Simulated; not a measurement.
**SiCNClF2 (SMILES N#C[Si](F)(F)Cl): PBE/cc-pVDZ**

Aim: the energy change on altering one bond length of SiCNClF2 at PBE/cc-pVDZ, from 2 runs. 

The results are computed with an electronic-structure code.

134 further runs of the same task are left out: 4 that didn't finish, 130 set aside as unsound or not needed. Runs told in other sessions of the task aren't counted.

**1. The molecule**

The species is SiCNClF2 (6 atoms), meant as a singlet with charge 0. SMILES: `N#C[Si](F)(F)Cl`. Geometry: relaxed at PBE0-D4/def2-TZVP.

Bond lengths: N1–C2 1.150 Å, C2–Si3 1.827 Å, Si3–F4 1.567 Å, Si3–F5 1.567 Å, Si3–Cl6 1.998 Å. Angles: N1–C2–Si3 179.1°, C2–Si3–F4 108.2°, C2–Si3–F5 108.2°, C2–Si3–Cl6 110.3°, F4–Si3–F5 108.8°, F4–Si3–Cl6 110.6°, F5–Si3–Cl6 110.6°.

**2. The energy at PBE/cc-pVDZ**

Input file input.yaml:

```yaml
crystal:
  periodic: [false, false, false]
  atoms:
    - symbol: N
      position_ang: [1.925400, -1.092200, 1.077400]
    - symbol: C
      position_ang: [1.030100, -0.609300, 0.540000]
    - symbol: Si
      position_ang: [-0.394400, 0.176700, -0.290300]
    - symbol: F
      position_ang: [-1.487900, -0.920300, -0.527700]
    - symbol: F
      position_ang: [0.087600, 0.719200, -1.679000]
    - symbol: Cl
      position_ang: [-1.118900, 1.661900, 0.833400]
basis:
  gaussian:
    orbitals: cc-pVDZ
output: {orbitals: {seedname: orbitals}}
hamiltonian:
  xc: {name: PBE}
accuracy: high
```

Command:

```sh
$ dft run input.yaml --threads 1 --pin off --max-ram 3480MiB --events-out events.jsonl --progress --plain --runs-dir runs
```

Standard output:

```text
Warning: RAYON_NUM_THREADS=1 ignored (pool sized by the plan → 1); use --threads N
Functional definition: PBE
  name "PBE"
  parameter kappa = 0.804
  parameter beta = 0.06672455060314922
  exchange = pbe_x(kappa = kappa, mu = beta*pi^2/3)
  correlation = pbe_c(beta = beta)
1986 factors; integrals over basis functions are off by at most 3.1e-9 eV
mean field evaluation 1: about -28341.9850 eV, gradient 5.4e1 eV
mean field evaluation 2: about -28321.8142 eV, gradient 1.1e2 eV
mean field evaluation 4: about -28347.6844 eV, gradient 6.8e0 eV
mean field evaluation 8: about -28347.7628 eV, gradient 7.4e-1 eV
mean field evaluation 16: about -28347.7642 eV, gradient 8.7e-5 eV
mean field -28347.76424377 eV, -1041.7611211537 hartree, gradient 1.4e-8 eV, S^2 0.000000; 0 other end points of the search recorded, 0 dependent functions left out
reference -28347.76424664 eV, -1041.7611212593 hartree; 31, 31 occupied and 61, 61 virtual orbitals, 1986 factors
Total energy: -28347.76424664 eV, -1041.7611212593 hartree
```

Wall time 8.4 s (1 thread of Arm Neoverse V1, shared host); peak memory 0.23 GiB.

**3. The distorted shape**

Input file run.yaml:

```yaml
basis:
  gaussian:
    orbitals: cc-pVDZ
crystal:
  periodic: [false, false, false]
  atoms:
    - {symbol: N, position_ang: [1.539796, -1.526205, 2.188372]}
    - {symbol: C, position_ang: [0.644496, -1.043305, 1.650972]}
    - {symbol: Si, position_ang: [-0.780004, -0.257305, 0.820672]}
    - {symbol: F, position_ang: [-1.873504, -1.354305, 0.583272]}
    - {symbol: F, position_ang: [0.087600, 0.719200, -1.679000]}
    - {symbol: Cl, position_ang: [-1.504504, 1.227895, 1.944372]}
hamiltonian:
  xc: pbe
accuracy: high
output:
  orbitals: {seedname: orbitals}
```

Command:

```sh
$ dft run run.yaml --threads 1 --pin off --max-ram 3480MiB --events-out events.jsonl --progress --plain --runs-dir runs
```

Standard output:

```text
Warning: RAYON_NUM_THREADS=1 ignored (pool sized by the plan → 1); use --threads N
[... 6 set-up lines as earlier in the session ...]
1936 factors; integrals over basis functions are off by at most 3.1e-9 eV
mean field evaluation 1: about -28332.3826 eV, gradient 6.8e1 eV
mean field evaluation 2: about -27993.7613 eV, gradient 2.0e2 eV
mean field evaluation 4: about -28338.1343 eV, gradient 4.0e1 eV
mean field evaluation 8: about -28338.1293 eV, gradient 4.0e1 eV
mean field evaluation 16: about -28343.1530 eV, gradient 2.1e-6 eV
mean field -28343.15301291 eV, -1041.5916615455 hartree, gradient 3.7e-8 eV, S^2 0.000000; 0 other end points of the search recorded, 0 dependent functions left out
reference -28343.15301577 eV, -1041.5916616506 hartree; 31, 31 occupied and 61, 61 virtual orbitals, 1936 factors
Total energy: -28343.15301577 eV, -1041.5916616506 hartree
```

Run time: 8.4 s. Hardware: 1 thread of Arm Neoverse V1, shared host; peak memory 0.23 GiB.

**4. Outcome**

Level: PBE/cc-pVDZ.

```
                                                          quantity           value
                                         first shape: total energy  -1041.76112 Eh
                                          first shape: HOMO energy        -8.86 eV
                                          first shape: LUMO energy        -2.10 eV
                                        first shape: HOMO–LUMO gap         6.75 eV
                                     distorted shape: total energy  -1041.59166 Eh
                                      distorted shape: HOMO energy        -6.42 eV
                                      distorted shape: LUMO energy        -5.50 eV
                                    distorted shape: HOMO–LUMO gap         0.92 eV
energy change with the Si3–F5 bond stretched from 1.567 to 2.820 Å        4.611 eV
```

In words: One bond (distorted shape) is far stretched, which a spin-restricted single reference describes badly; a broken-symmetry solution may lie lower. With the Si3–F5 bond stretched from 1.567 to 2.820 Å the energy rises by 4.61 eV (445 kJ/mol). The first shape isn't relaxed at this level, so the change isn't measured from a minimum. A restricted reference can't describe the breaking bond well at this length.
